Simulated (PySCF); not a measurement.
**C2H7Sb (SMILES [CH3][SbH][CH3]): levels of theory compared**

Wanted: a comparison of 3 runs (HF/3-21G, B3LYP/3-21G, SVWN5/def2-TZVP) of C2H7Sb. Input form: a Python script.

The results are computed with PySCF 2.14.0.

**1. The structure to begin with**

C2H7Sb: 10 atoms, total charge 0, spin state singlet. SMILES: `[CH3][SbH][CH3]`. The shape is that of a PBE0-D4/def2-TZVP optimisation.

Bond lengths: C1–Sb2 2.159 Å, Sb2–C3 2.159 Å, C1–H4 1.091 Å, C1–H5 1.090 Å, C1–H6 1.089 Å, Sb2–H7 1.715 Å, C3–H8 1.091 Å, C3–H9 1.090 Å, C3–H10 1.089 Å. Some angles: C1–Sb2–C3 95.0°, C1–Sb2–H7 93.8°, C3–Sb2–H7 93.8°, Sb2–C1–H4 108.8°, Sb2–C1–H5 109.6°, Sb2–C1–H6 110.6°, Sb2–C3–H8 108.8°, Sb2–C3–H9 109.6°, Sb2–C3–H10 110.6°, H4–C1–H5 108.7°.

**2. Energy and forces at HF/3-21G (run 1)**

Input file calc.py:

```python
import pyscf.grad
from pyscf import gto, scf

mol = gto.M(
    atom='''
C   -0.856200   1.104400  -0.780900
Sb   0.590300  -0.472000  -1.072900
C    0.455400  -1.228200   0.945200
H   -1.853400   0.664000  -0.750400
H   -0.807700   1.804400  -1.615100
H   -0.663100   1.633900   0.151300
H    1.931800   0.538600  -0.726700
H   -0.482800  -1.773500   1.053300
H    1.282400  -1.912500   1.135300
H    0.486300  -0.410100   1.663900
''',
    verbose=4,
    basis='3-21g',
    spin=0,
    max_memory=1860,
)

mf = scf.RHF(mol)
mf.conv_tol = 1e-10
mf.kernel()
if not mf.converged:
    mf = mf.newton().run(mf.mo_coeff, mf.mo_occ)

e_tot = mf.e_tot
print('Final energy', e_tot)
grad = mf.Gradients().kernel()
mf.analyze()
```

Command:

```bash
OMP_NUM_THREADS=1 python calc.py
```

What it wrote:

```text
PySCF version 2.14.0

[... 79 lines left out ...]
Two-electron Energy =                 2664.436797453709460
[... 14 lines left out ...]
MO #11  energy= -20.6745236508729  occ= 2
[... 12 lines left out ...]
MO #24  energy= -1.70751553604018  occ= 2
[... 12 lines left out ...]
MO #37  energy= 0.137976281268431  occ= 0
[... 12 lines left out ...]
MO #50  energy= 0.939024695417392  occ= 0
[... 12 lines left out ...]
MO #63  energy= 2.00236703615662   occ= 0
[... 76 lines left out ...]
Dipole moment(X, Y, Z, Debye): -0.47937,  0.11464,  0.51921
```

Wall time 11 s (1 thread of Intel Xeon at 2.50GHz (Skylake/Cascade Lake), shared host); peak memory 0.13 GiB.

**3. Energy and forces at B3LYP/3-21G (run 2)**

Input file calc.py:

```python
import pyscf.grad
from pyscf import gto, dft

system = gto.Mole()
system.atom = '''
C   -0.856200   1.104400  -0.780900
Sb   0.590300  -0.472000  -1.072900
C    0.455400  -1.228200   0.945200
H   -1.853400   0.664000  -0.750400
H   -0.807700   1.804400  -1.615100
H   -0.663100   1.633900   0.151300
H    1.931800   0.538600  -0.726700
H   -0.482800  -1.773500   1.053300
H    1.282400  -1.912500   1.135300
H    0.486300  -0.410100   1.663900
'''
system.verbose = 4
system.spin = 0
system.basis = '3-21g'
system.max_memory = 1860
system.build()

ks = dft.RKS(system, xc='b3lyp')
ks.grids.level = 5
ks.conv_tol = 1e-10
ks.kernel()
if not ks.converged:
    ks = ks.newton().run(ks.mo_coeff, ks.mo_occ)

etot = ks.e_tot
print('Final energy', etot)
grad = ks.Gradients().kernel()
ks.analyze()
```

Command:

```bash
OMP_NUM_THREADS=1 python calc.py
```

What it wrote:

```text
PySCF version 2.14.0

[... 92 lines left out ...]
Two-electron Energy =                 2663.332584740074253
[... 14 lines left out ...]
MO #11  energy= -19.4012813376071  occ= 2
[... 12 lines left out ...]
MO #24  energy= -1.36801553051515  occ= 2
[... 12 lines left out ...]
MO #37  energy= 0.02182437504452   occ= 0
[... 12 lines left out ...]
MO #50  energy= 0.713620932370583  occ= 0
[... 12 lines left out ...]
MO #63  energy= 1.74221001889938   occ= 0
[... 76 lines left out ...]
Dipole moment(X, Y, Z, Debye): -0.49133,  0.26760,  0.73496
```

Run time: 42 s. Hardware: 1 thread of Intel Xeon at 2.50GHz (Skylake/Cascade Lake), shared host; peak memory 0.63 GiB.

**4. Energy and gradient at SVWN5/def2-TZVP (core potential) (run 3)**

Input file start.xyz:

```xyz
10

C     -0.856200     1.104400    -0.780900
Sb     0.590300    -0.472000    -1.072900
C      0.455400    -1.228200     0.945200
H     -1.853400     0.664000    -0.750400
H     -0.807700     1.804400    -1.615100
H     -0.663100     1.633900     0.151300
H      1.931800     0.538600    -0.726700
H     -0.482800    -1.773500     1.053300
H      1.282400    -1.912500     1.135300
H      0.486300    -0.410100     1.663900
```

Input file input.py:

```python
# [CH3][SbH][CH3]
from pyscf import gto, dft

mol = gto.Mole()
mol.atom = 'start.xyz'
mol.basis = 'def2-tzvp'
mol.verbose = 4
mol.max_memory = 1860
mol.ecp = {'Sb': 'def2-svp'}
mol.build()

ks = dft.RKS(mol)
ks.xc = 'svwn'
ks.grids.level = 5
ks.conv_tol = 1e-10
ks.kernel()
if not ks.converged:
    ks = ks.newton().run(ks.mo_coeff, ks.mo_occ)

e_final = ks.e_tot
print('Final energy', e_final)
grad = ks.nuc_grad_method().kernel()
dip = ks.dip_moment()
pop, q = ks.mulliken_pop()
```

Command:

```bash
OMP_NUM_THREADS=1 python input.py
```

What it wrote:

```text
PySCF version 2.14.0

[... 86 lines left out ...]
converged SCF energy = -319.550028641236
Final energy -319.55002864123645
[... 12 lines left out ...]
Dipole moment(X, Y, Z, Debye): -0.52455,  0.12377,  0.56584
[... 165 lines left out ...]
charge of    9H =      0.17017
```

Wall time 2.5 min (1 thread of Intel Xeon at 2.50GHz (Skylake/Cascade Lake), shared host); peak memory 1.2 GiB.

**5. The series**

| run | level | integration grid | core potential | energy (Eh) | dipole moment (D) | HOMO energy (eV) | LUMO energy (eV) | wall time |
| --- | --- | --- | --- | --- | --- | --- | --- | --- |
| 1 | HF/3-21G | – | – | -6365.029409 | 0.72 | -8.67 | 3.53 | 11 s |
| 2 | B3LYP/3-21G | 5 | – | -6368.270031 | 0.92 | -6.12 | 0.39 | 42 s |
| 3 | SVWN5/def2-TZVP (core potential) | 5 | def2-svp | -319.550029 | 0.78 | -5.82 | -0.87 | 2.5 min |

**6. Results**

```
                       quantity          value
            run 3: total energy  -319.55003 Eh
           run 3: dipole moment         0.78 D
             run 3: HOMO energy       -5.82 eV
             run 3: LUMO energy       -0.87 eV
           run 3: HOMO–LUMO gap        4.95 eV
run 3: largest force on an atom     0.367 eV/Å
```

What this shows: The dipole moment (its size) runs from 0.72 D (HF/3-21G) to 0.92 D (B3LYP/3-21G). The HOMO–LUMO gap runs from 4.95 eV (SVWN5/def2-TZVP) to 12.20 eV (HF/3-21G). The two ends differ in method and basis and core potential. Totals of different functionals can't be ranked against each other. Some runs of one species differ in core potentials or relativity; totals across that change don't compare. In runs 1, 2 relativity is left out where basis or elements ask for it. All runs together took 3.4 min, the longest 2.5 min.
